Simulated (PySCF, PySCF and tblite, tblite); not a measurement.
# C8H8N2: a path driven as a shift of bonds, and NMR exchange, part 2 of 2

PySCF and tblite. Atoms count from 0. Earlier steps stand in the parts before.

## (10) Shieldings, end: PBE0/pcSseg-1

Job settings and geometry (Å):

```
{"job": {"kind": "nmr", "xc": "PBE0", "basis": "pcSseg-1", "pop": false}, "charge": 0, "multiplicity": 1}
C     -2.185079     0.682768     1.002892
C     -1.237106    -0.032014     0.096186
C     -1.572479    -0.456930    -1.161297
C     -0.662727    -1.128093    -2.007274
C      0.617449    -1.395761    -1.618076
C      1.010657    -0.980924    -0.333011
C      2.176426    -1.056201     0.422563
N      1.896721    -0.461609     1.594828
N      0.659718     0.001307     1.691564
C      0.083043    -0.300204     0.522607
H     -1.785187     1.662965     1.257530
H     -3.158710     0.802755     0.534121
H     -2.298718     0.128275     1.932891
H     -2.572329    -0.274836    -1.530287
H     -1.002637    -1.432128    -2.986881
H      1.315013    -1.907685    -2.264075
H      3.138486    -1.475182     0.208857
H      2.523859    -0.343368     2.377138
```

The log of the run:

```text
coarse grid: 15776 points
cycle   1  E = -418.4935712909  dE =  2.120e+00  |g| = 4.942e-01  |ddm| = 4.477e+00
cycle   2  E = -418.4257896847  dE =  6.778e-02  |g| = 7.386e-01  |ddm| = 1.475e+00
cycle   3  E = -418.5582987639  dE = -1.325e-01  |g| = 1.304e-01  |ddm| = 8.265e-01
cycle   4  E = -418.5619168804  dE = -3.618e-03  |g| = 4.044e-02  |ddm| = 1.525e-01
cycle   5  E = -418.5622543195  dE = -3.374e-04  |g| = 1.652e-02  |ddm| = 5.972e-02
cycle   6  E = -418.5623178986  dE = -6.358e-05  |g| = 6.311e-03  |ddm| = 2.641e-02
cycle   7  E = -418.5623271541  dE = -9.255e-06  |g| = 2.004e-03  |ddm| = 8.382e-03
final grid: 154624 points
cycle   8  E = -418.6174266818  dE = -4.288e-05  |g| = 8.720e-03  |ddm| = 6.026e-02
cycle   9  E = -418.6174098249  dE =  1.686e-05  |g| = 1.232e-02  |ddm| = 2.642e-02
cycle  10  E = -418.6174430972  dE = -3.327e-05  |g| = 3.195e-03  |ddm| = 1.802e-02
cycle  11  E = -418.6174456832  dE = -2.586e-06  |g| = 3.417e-04  |ddm| = 4.487e-03
cycle  12  E = -418.6174457024  dE = -1.914e-08  |g| = 1.930e-04  |ddm| = 5.659e-04
cycle  13  E = -418.6174457111  dE = -8.701e-09  |g| = 4.661e-05  |ddm| = 2.171e-04
cycle  14  E = -418.6174457116  dE = -4.986e-10  |g| = 1.841e-05  |ddm| = 6.607e-05
converged SCF energy = -418.6174457116

GIAO shielding tensors (ppm)
atom      isotropic    diamagn.    paramagn.     s11        s22        s33       span
  0 C      166.101     244.057     -77.956    152.885    159.144    186.275     33.391
  1 C       51.699     259.914    -208.215    -42.103     24.726    172.474    214.577
  2 C       56.852     251.162    -194.310    -44.928     57.803    157.681    202.609
  3 C       58.973     254.150    -195.177    -48.877     51.132    174.663    223.540
  4 C       63.650     247.357    -183.707    -35.489     50.746    175.693    211.182
  5 C       60.191     264.291    -204.100     -6.366     17.614    169.325    175.692
  6 C       62.679     247.843    -185.164     -3.174     51.767    139.443    142.616
  7 N       35.226     327.475    -292.249    -94.980     65.885    134.773    229.753
  8 N      -52.219     328.080    -380.300   -282.813    -55.710    181.865    464.679
  9 C       35.067     248.899    -213.832    -26.992     -9.778    141.971    168.963
 10 H       28.637      28.747      -0.110     23.567     27.504     34.841     11.274
 11 H       29.402      28.711       0.691     23.993     28.969     35.244     11.251
 12 H       28.616      27.809       0.807     23.471     27.583     34.794     11.323
 13 H       24.278      32.034      -7.756     19.959     24.392     28.482      8.524
 14 H       24.326      29.486      -5.160     20.245     25.540     27.193      6.949
 15 H       23.820      30.561      -6.741     19.005     25.200     27.255      8.250
 16 H       23.729      30.884      -7.155     19.918     24.928     26.340      6.422
 17 H       21.301      30.658      -9.356     14.343     23.498     26.063     11.719
```

Wall time 33 s (1 thread of Arm Neoverse V1, shared host); peak memory 0.99 GiB.

Key values: HOMO -5.96 eV, LUMO -0.93 eV; dipole 2.27 D.

## (11) Kinetics and line shapes

Job settings and geometry (Å):

```
{"job": {"smiles": "Cc1cccc2cn[nH]c12", "charge": 0, "mult": 1, "motion": "shift", "what": "1,2-shift in an azole", "atoms": [17, 8, 7], "drives": [{"terms": [["d", [17, 8], 1], ["d", [17, 7], -1]], "neg": true, "n": 14}], "study": "path", "level": {"kind": "nmr", "xc": "PBE0", "basis": "pcSseg-1"}, "fields": [90, 300, 500], "first": 5, "seed": 712, "kind": "path"}, "charge": 0, "multiplicity": 1}
C     -2.010655     0.638022     1.114798
C     -1.109371    -0.066090     0.147687
C     -1.515231    -0.465713    -1.106955
C     -0.658756    -1.125409    -2.000878
C      0.643131    -1.411915    -1.674140
C      1.096033    -1.022823    -0.410587
C      2.314429    -1.113199     0.312034
N      2.196783    -0.572105     1.496995
N      0.941026    -0.117524     1.603816
C      0.217879    -0.358859     0.479086
H     -1.603932     1.615623     1.374729
H     -2.998590     0.778520     0.684420
H     -2.111397     0.059881     2.033668
H     -2.530855    -0.265708    -1.417658
H     -1.044933    -1.411136    -2.968270
H      1.301213    -1.919572    -2.362390
H      3.243582    -1.547294     0.001376
H      0.645009     0.337449     2.450855
```

The log of the run:

```text
stationary points (kcal/mol above the start)
  n  kind          group   xTB      DFT    lowest mode
  0  minimum      Cs       0.00     0.00     110.5
  1  saddle       C1      48.80    54.65   -1621.3
  2  minimum      Cs       4.52     4.43      50.2

GFN2-xTB energies: T/K, barrier G, reaction G (kcal/mol), k forward, k back (1/s)
 150.00    44.64     4.40   5.79e-53   1.49e-46
 200.00    44.63     4.40   1.42e-36   8.99e-32
 250.00    44.63     4.40   9.99e-27   6.99e-23
 298.15    44.64     4.41   2.35e-20      4e-17
 350.00    44.66     4.43    1.9e-15    1.1e-12
 400.00    44.68     4.45   6.47e-12   1.74e-09
 500.00    44.73     4.50   5.83e-07   5.41e-05

PBE0/pcSseg-1 + D3(BJ) energies: T/K, barrier G, reaction G (kcal/mol), k forward, k back (1/s)
 150.00    50.49     4.31   1.74e-61   3.31e-55
 200.00    50.48     4.30   5.74e-43    2.9e-38
 250.00    50.48     4.31   7.69e-32   4.49e-28
 298.15    50.49     4.32   1.21e-24   1.77e-21
 350.00    50.51     4.34   4.22e-19   2.15e-16
 400.00    50.53     4.36   4.12e-15    9.9e-13
 500.00    50.58     4.41   1.62e-09   1.37e-07
```

Barriers by level (kcal/mol; entropies in cal/(mol K)). Zero-point and thermal terms come from xTB in every row. ΔG‡ leaves symmetry out; the rate counts equivalent paths (a factor of 2); effective ΔG‡, where given, is the barrier that would give that rate by Eyring's equation alone:

```
                 level    ΔE‡  with zero-point    ΔH‡  ΔS‡  ΔG‡ (298 K)  ΔE of reaction  k at 298 K (1/s)  effective ΔG‡
              GFN2-xTB  48.80            44.69  44.70  0.2        44.64            4.52           2.4e-20          44.23
PBE0/pcSseg-1 + D3(BJ)  54.65            50.54  50.55  0.2        50.49            4.43           1.2e-24          50.08
```

Sites that the driver pairs across this motion, and where their lines would merge (no couplings; faster rotations or exchange between molecules can average them sooner):

```
 nucleus        sites: shielding (ppm)  proton frequency (MHz)  spread (Hz)  coalescence (K)  lines at 298 K
$^{15}$N     N8: 71.5; N8 (end): -52.2                     500         6270        not given               –
$^{15}$N     N7: -84.4; N7 (end): 35.2                     500         6067        not given               –
$^{13}$C      C6: 48.8; C6 (end): 62.7                     500         1741        not given               –
$^{13}$C      C1: 64.3; C1 (end): 51.7                     500         1589        not given               –
$^{13}$C      C9: 42.8; C9 (end): 35.1                     500          975        not given               –
 $^{1}$H  H17: 22.11; H17 (end): 21.30                     500          404        not given               –
$^{13}$C      C5: 58.0; C5 (end): 60.2                     500          274        not given               –
$^{13}$C      C3: 61.0; C3 (end): 59.0                     500          249        not given               –
```

A dash: the driver gave no coalescence for this row (it judged the minor form too scarce).

Rows that set an atom against itself at the end compare its shielding in the two forms.

## (12) Shieldings, start: HSE06/pcSseg-1

Job settings and geometry (Å):

```
{"job": {"kind": "nmr", "xc": "HSE06", "basis": "pcSseg-1", "pop": false}, "charge": 0, "multiplicity": 1}
C     -2.010655     0.638022     1.114798
C     -1.109371    -0.066090     0.147687
C     -1.515231    -0.465713    -1.106955
C     -0.658756    -1.125409    -2.000878
C      0.643131    -1.411915    -1.674140
C      1.096033    -1.022823    -0.410587
C      2.314429    -1.113199     0.312034
N      2.196783    -0.572105     1.496995
N      0.941026    -0.117524     1.603816
C      0.217879    -0.358859     0.479086
H     -1.603932     1.615623     1.374729
H     -2.998590     0.778520     0.684420
H     -2.111397     0.059881     2.033668
H     -2.530855    -0.265708    -1.417658
H     -1.044933    -1.411136    -2.968270
H      1.301213    -1.919572    -2.362390
H      3.243582    -1.547294     0.001376
H      0.645009     0.337449     2.450855
```

The log of the run:

```text
coarse grid: 15776 points
cycle   1  E = -418.5380513956  dE =  2.011e+00  |g| = 4.660e-01  |ddm| = 4.486e+00
cycle   2  E = -418.4821784632  dE =  5.587e-02  |g| = 6.653e-01  |ddm| = 1.368e+00
cycle   3  E = -418.5909061872  dE = -1.087e-01  |g| = 1.835e-01  |ddm| = 8.108e-01
cycle   4  E = -418.5990142754  dE = -8.108e-03  |g| = 5.044e-02  |ddm| = 2.526e-01
cycle   5  E = -418.5995433143  dE = -5.290e-04  |g| = 2.056e-02  |ddm| = 6.121e-02
cycle   6  E = -418.5996335075  dE = -9.019e-05  |g| = 5.579e-03  |ddm| = 2.465e-02
cycle   7  E = -418.5996400050  dE = -6.497e-06  |g| = 2.213e-03  |ddm| = 9.010e-03
final grid: 154624 points
cycle   8  E = -418.6607299152  dE = -5.372e-05  |g| = 7.593e-03  |ddm| = 7.019e-02
cycle   9  E = -418.6607101109  dE =  1.980e-05  |g| = 1.160e-02  |ddm| = 2.200e-02
cycle  10  E = -418.6607433437  dE = -3.323e-05  |g| = 2.353e-03  |ddm| = 1.354e-02
cycle  11  E = -418.6607448748  dE = -1.531e-06  |g| = 3.534e-04  |ddm| = 2.804e-03
cycle  12  E = -418.6607448939  dE = -1.913e-08  |g| = 2.217e-04  |ddm| = 5.994e-04
cycle  13  E = -418.6607449059  dE = -1.195e-08  |g| = 6.473e-05  |ddm| = 2.777e-04
cycle  14  E = -418.6607449069  dE = -1.063e-09  |g| = 1.475e-05  |ddm| = 7.768e-05
cycle  15  E = -418.6607449070  dE = -4.877e-11  |g| = 5.564e-06  |ddm| = 1.886e-05
converged SCF energy = -418.6607449070

GIAO shielding tensors (ppm)
atom      isotropic    diamagn.    paramagn.     s11        s22        s33       span
  0 C      166.865     245.873     -79.007    153.034    159.015    188.547     35.513
  1 C       63.447     260.994    -197.547    -20.107     35.142    175.307    195.414
  2 C       55.028     251.588    -196.559    -46.653     53.296    158.442    205.095
  3 C       60.071     254.448    -194.377    -46.004     51.045    175.172    221.176
  4 C       62.064     248.374    -186.309    -35.279     45.030    176.442    211.721
  5 C       57.059     264.231    -207.172     -6.717     14.237    163.656    170.372
  6 C       47.843     244.691    -196.848    -39.691     53.357    129.864    169.555
  7 N      -86.004     320.287    -406.291   -348.304    -88.116    178.407    526.711
  8 N       70.277     328.965    -258.688    -25.007    107.165    128.674    153.681
  9 C       41.850     251.591    -209.741    -31.024     12.130    144.443    175.466
 10 H       28.973      29.987      -1.014     23.963     27.759     35.199     11.236
 11 H       29.137      29.233      -0.097     23.493     28.618     35.299     11.806
 12 H       28.973      28.976      -0.003     23.966     27.753     35.201     11.235
 13 H       24.279      32.217      -7.937     19.741     24.530     28.567      8.825
 14 H       24.326      29.708      -5.382     19.942     25.913     27.123      7.181
 15 H       23.802      31.067      -7.265     19.129     25.276     27.002      7.873
 16 H       23.627      29.432      -5.805     19.844     24.696     26.341      6.497
 17 H       22.128      35.386     -13.258     14.245     25.562     26.576     12.331
```

Run time: 74 s. Hardware: 1 thread of Arm Neoverse V1, shared host; peak memory 1.2 GiB.

Key values: HOMO -6.02 eV, LUMO -1.13 eV; dipole 2.04 D.

## (13) Single-point energy, saddle of leg 1: HSE06/pcSseg-1

Job settings and geometry (Å):

```
{"job": {"kind": "sp", "xc": "HSE06", "basis": "pcSseg-1", "pop": false}, "charge": 0, "multiplicity": 1}
C     -1.929032     1.139691     1.061553
C     -1.005926     0.417109     0.134997
C     -1.386330    -0.054731    -1.095547
C     -0.502156    -0.737474    -1.954174
C      0.798763    -0.972952    -1.607023
C      1.230936    -0.516181    -0.352095
C      2.436697    -0.557952     0.362813
N      2.313777     0.110362     1.502130
N      0.982055     0.589943     1.614141
C      0.334331     0.185812     0.504365
H     -1.442696     2.034363     1.444831
H     -2.851059     1.414461     0.555576
H     -2.173727     0.507454     1.915300
H     -2.403299     0.101921    -1.426996
H     -0.874850    -1.078862    -2.909008
H      1.477766    -1.497642    -2.261903
H      3.372813    -1.007646     0.094969
H      1.621936    -0.077677     2.416072
```

The log of the run:

```text
coarse grid: 15776 points
cycle   1  E = -418.4577426098  dE =  2.026e+00  |g| = 4.490e-01  |ddm| = 4.479e+00
cycle   2  E = -418.4166464122  dE =  4.110e-02  |g| = 5.881e-01  |ddm| = 1.246e+00
cycle   3  E = -418.5034436629  dE = -8.680e-02  |g| = 1.922e-01  |ddm| = 8.742e-01
cycle   4  E = -418.5128138943  dE = -9.370e-03  |g| = 4.118e-02  |ddm| = 2.742e-01
cycle   5  E = -418.5130990228  dE = -2.851e-04  |g| = 2.053e-02  |ddm| = 5.187e-02
cycle   6  E = -418.5131865157  dE = -8.749e-05  |g| = 9.747e-03  |ddm| = 3.068e-02
cycle   7  E = -418.5132091586  dE = -2.264e-05  |g| = 2.759e-03  |ddm| = 1.301e-02
cycle   8  E = -418.5132107717  dE = -1.613e-06  |g| = 4.293e-04  |ddm| = 2.686e-03
final grid: 154624 points
cycle   9  E = -418.5737552796  dE = -6.073e-05  |g| = 6.058e-03  |ddm| = 6.573e-02
cycle  10  E = -418.5737505859  dE =  4.694e-06  |g| = 7.665e-03  |ddm| = 1.672e-02
cycle  11  E = -418.5737638613  dE = -1.328e-05  |g| = 2.284e-03  |ddm| = 9.614e-03
cycle  12  E = -418.5737652227  dE = -1.361e-06  |g| = 3.701e-04  |ddm| = 2.856e-03
cycle  13  E = -418.5737652471  dE = -2.442e-08  |g| = 2.130e-04  |ddm| = 5.749e-04
cycle  14  E = -418.5737652565  dE = -9.385e-09  |g| = 5.968e-05  |ddm| = 2.437e-04
cycle  15  E = -418.5737652573  dE = -8.619e-10  |g| = 1.637e-05  |ddm| = 8.519e-05
converged SCF energy = -418.5737652573
```

Wall time 44 s (1 thread of Arm Neoverse V1, shared host); peak memory 0.81 GiB.

In short: HOMO -6.17 eV, LUMO -1.69 eV; dipole 1.98 D.

## (14) Shieldings, end: HSE06/pcSseg-1

Job settings and geometry (Å):

```
{"job": {"kind": "nmr", "xc": "HSE06", "basis": "pcSseg-1", "pop": false}, "charge": 0, "multiplicity": 1}
C     -2.185079     0.682768     1.002892
C     -1.237106    -0.032014     0.096186
C     -1.572479    -0.456930    -1.161297
C     -0.662727    -1.128093    -2.007274
C      0.617449    -1.395761    -1.618076
C      1.010657    -0.980924    -0.333011
C      2.176426    -1.056201     0.422563
N      1.896721    -0.461609     1.594828
N      0.659718     0.001307     1.691564
C      0.083043    -0.300204     0.522607
H     -1.785187     1.662965     1.257530
H     -3.158710     0.802755     0.534121
H     -2.298718     0.128275     1.932891
H     -2.572329    -0.274836    -1.530287
H     -1.002637    -1.432128    -2.986881
H      1.315013    -1.907685    -2.264075
H      3.138486    -1.475182     0.208857
H      2.523859    -0.343368     2.377138
```

The log of the run:

```text
coarse grid: 15776 points
cycle   1  E = -418.5177124011  dE =  2.033e+00  |g| = 5.142e-01  |ddm| = 4.502e+00
cycle   2  E = -418.4141735561  dE =  1.035e-01  |g| = 8.263e-01  |ddm| = 1.601e+00
cycle   3  E = -418.5862192360  dE = -1.720e-01  |g| = 1.654e-01  |ddm| = 9.895e-01
cycle   4  E = -418.5924978911  dE = -6.279e-03  |g| = 4.573e-02  |ddm| = 2.160e-01
cycle   5  E = -418.5929094366  dE = -4.115e-04  |g| = 2.226e-02  |ddm| = 6.990e-02
cycle   6  E = -418.5930325135  dE = -1.231e-04  |g| = 7.404e-03  |ddm| = 3.162e-02
cycle   7  E = -418.5930446445  dE = -1.213e-05  |g| = 3.122e-03  |ddm| = 1.047e-02
cycle   8  E = -418.5930469340  dE = -2.289e-06  |g| = 5.687e-04  |ddm| = 5.043e-03
final grid: 154624 points
cycle   9  E = -418.6539722214  dE = -5.601e-05  |g| = 6.564e-03  |ddm| = 6.463e-02
cycle  10  E = -418.6539676211  dE =  4.600e-06  |g| = 8.244e-03  |ddm| = 1.511e-02
cycle  11  E = -418.6539827338  dE = -1.511e-05  |g| = 1.877e-03  |ddm| = 8.091e-03
cycle  12  E = -418.6539836118  dE = -8.780e-07  |g| = 4.024e-04  |ddm| = 2.557e-03
cycle  13  E = -418.6539836551  dE = -4.336e-08  |g| = 2.321e-04  |ddm| = 8.514e-04
cycle  14  E = -418.6539836665  dE = -1.134e-08  |g| = 5.471e-05  |ddm| = 3.082e-04
cycle  15  E = -418.6539836672  dE = -7.092e-10  |g| = 1.701e-05  |ddm| = 7.082e-05
converged SCF energy = -418.6539836672

GIAO shielding tensors (ppm)
atom      isotropic    diamagn.    paramagn.     s11        s22        s33       span
  0 C      165.381     244.156     -78.775    152.143    158.391    185.609     33.466
  1 C       50.773     259.942    -209.170    -43.067     23.614    171.771    214.838
  2 C       55.956     251.378    -195.421    -45.928     56.960    156.837    202.765
  3 C       58.085     254.255    -196.171    -49.881     50.234    173.902    223.783
  4 C       62.835     247.662    -184.827    -36.385     49.930    174.959    211.344
  5 C       59.215     264.089    -204.873     -7.626     16.650    168.622    176.248
  6 C       61.809     248.198    -186.389     -4.304     50.961    138.769    143.073
  7 N       34.162     327.458    -293.297    -96.177     64.899    133.763    229.940
  8 N      -53.797     328.324    -382.121   -285.303    -57.095    181.008    466.311
  9 C       34.006     249.032    -215.027    -28.225    -10.921    141.163    169.388
 10 H       28.638      28.807      -0.169     23.582     27.511     34.822     11.240
 11 H       29.411      28.708       0.702     24.026     28.990     35.216     11.189
 12 H       28.617      27.833       0.784     23.486     27.590     34.774     11.288
 13 H       24.300      32.020      -7.720     19.992     24.399     28.508      8.516
 14 H       24.350      29.474      -5.124     20.276     25.551     27.222      6.946
 15 H       23.840      30.548      -6.709     19.028     25.204     27.288      8.261
 16 H       23.745      30.922      -7.176     19.951     24.925     26.360      6.409
 17 H       21.329      30.640      -9.311     14.377     23.548     26.062     11.685
```

Run time: 72 s. Hardware: 1 thread of Arm Neoverse V1, shared host; peak memory 1.2 GiB.

Key values: HOMO -5.58 eV, LUMO -1.30 eV; dipole 2.27 D.

## (15) Second level: HSE06/pcSseg-1 + D3(BJ)

The job, as its differences from that of step 11:

```diff
@@ -1,2 +1,2 @@
-{"job": {"smiles": "Cc1cccc2cn[nH]c12", "charge": 0, "mult": 1, "motion": "shift", "what": "1,2-shift in an azole", "atoms": [17, 8, 7], "drives": [{"terms": [["d", [17, 8], 1], ["d", [17, 7], -1]], "neg": true, "n": 14}], "study": "path", "level": {"kind": "nmr", "xc": "PBE0", "basis": "pcSseg-1"}, "fields": [90, 300, 500], "first": 5, "seed": 712, "kind": "path"}, "charge": 0, "multiplicity": 1}
+{"job": {"smiles": "Cc1cccc2cn[nH]c12", "charge": 0, "mult": 1, "motion": "shift", "what": "1,2-shift in an azole", "atoms": [17, 8, 7], "drives": [{"terms": [["d", [17, 8], 1], ["d", [17, 7], -1]], "neg": true, "n": 14}], "study": "path", "level": {"kind": "nmr", "xc": "HSE06", "basis": "pcSseg-1", "wide": true}, "fields": [90, 300, 500], "first": 5, "seed": 712, "kind": "pathvar"}, "charge": 0, "multiplicity": 1}
 C     -2.010655     0.638022     1.114798
```

The log of the run:

```text
stationary points (kcal/mol above the start)
  n  kind          group   xTB      DFT    lowest mode
  0  minimum      Cs       0.00     0.00     110.5
  1  saddle       C1      48.80    54.69   -1621.3
  2  minimum      Cs       4.52     4.34      50.2

GFN2-xTB energies: T/K, barrier G, reaction G (kcal/mol), k forward, k back (1/s)
 150.00    44.64     4.40   5.79e-53   1.49e-46
 200.00    44.63     4.40   1.42e-36   8.99e-32
 250.00    44.63     4.40   9.99e-27   6.99e-23
 298.15    44.64     4.41   2.35e-20      4e-17
 350.00    44.66     4.43    1.9e-15    1.1e-12
 400.00    44.68     4.45   6.47e-12   1.74e-09
 500.00    44.73     4.50   5.83e-07   5.41e-05

PBE0/pcSseg-1 + D3(BJ) energies: T/K, barrier G, reaction G (kcal/mol), k forward, k back (1/s)
 150.00    50.49     4.31   1.74e-61   3.31e-55
 200.00    50.48     4.30   5.74e-43    2.9e-38
 250.00    50.48     4.31   7.69e-32   4.49e-28
 298.15    50.49     4.32   1.21e-24   1.77e-21
 350.00    50.51     4.34   4.22e-19   2.15e-16
 400.00    50.53     4.36   4.12e-15    9.9e-13
 500.00    50.58     4.41   1.62e-09   1.37e-07

HSE06/pcSseg-1 + D3(BJ) energies: T/K, barrier G, reaction G (kcal/mol), k forward, k back (1/s)
 150.00    50.52     4.23   1.55e-61   2.22e-55
 200.00    50.51     4.22   5.28e-43   2.15e-38
 250.00    50.52     4.22   7.19e-32   3.53e-28
 298.15    50.53     4.23   1.14e-24   1.45e-21
 350.00    50.54     4.25   4.02e-19   1.81e-16
 400.00    50.56     4.27   3.95e-15   8.52e-13
 500.00    50.62     4.33   1.56e-09   1.22e-07
```

Barriers by level (kcal/mol; entropies in cal/(mol K)). Zero-point and thermal terms come from xTB in every row. ΔG‡ leaves symmetry out; the rate counts equivalent paths (a factor of 2); effective ΔG‡, where given, is the barrier that would give that rate by Eyring's equation alone:

```
                  level    ΔE‡  with zero-point    ΔH‡  ΔS‡  ΔG‡ (298 K)  ΔE of reaction  k at 298 K (1/s)  effective ΔG‡
               GFN2-xTB  48.80            44.69  44.70  0.2        44.64            4.52           2.4e-20          44.23
 PBE0/pcSseg-1 + D3(BJ)  54.65            50.54  50.55  0.2        50.49            4.43           1.2e-24          50.08
HSE06/pcSseg-1 + D3(BJ)  54.69            50.57  50.59  0.2        50.53            4.34           1.1e-24          50.12
```

## (16) Summary of results

What follows sums up all 2 parts.

| quantity | value |
| --- | --- |
| barrier (PBE0/pcSseg-1 + D3(BJ)) | ΔE‡ 54.6, ΔG‡(298 K) 50.5 kcal/mol |
| barrier (GFN2-xTB) | ΔE‡ 48.8 kcal/mol |
| rate at 298 K | 1.2e-24 s⁻¹ |
| end of the path | 4.4 kcal/mol from the start |

**Reading.** The barrier is 54.6 kcal/mol at the DFT level (xTB: 48.8); with thermal terms and the count of paths the DFT value gives a rate of 1.2e-24 s⁻¹ at 298 K. An error of 1.4 kcal/mol changes that rate tenfold. The moving atom is hydrogen and the barrier is narrow, so tunnelling, which is left out, should speed the exchange.
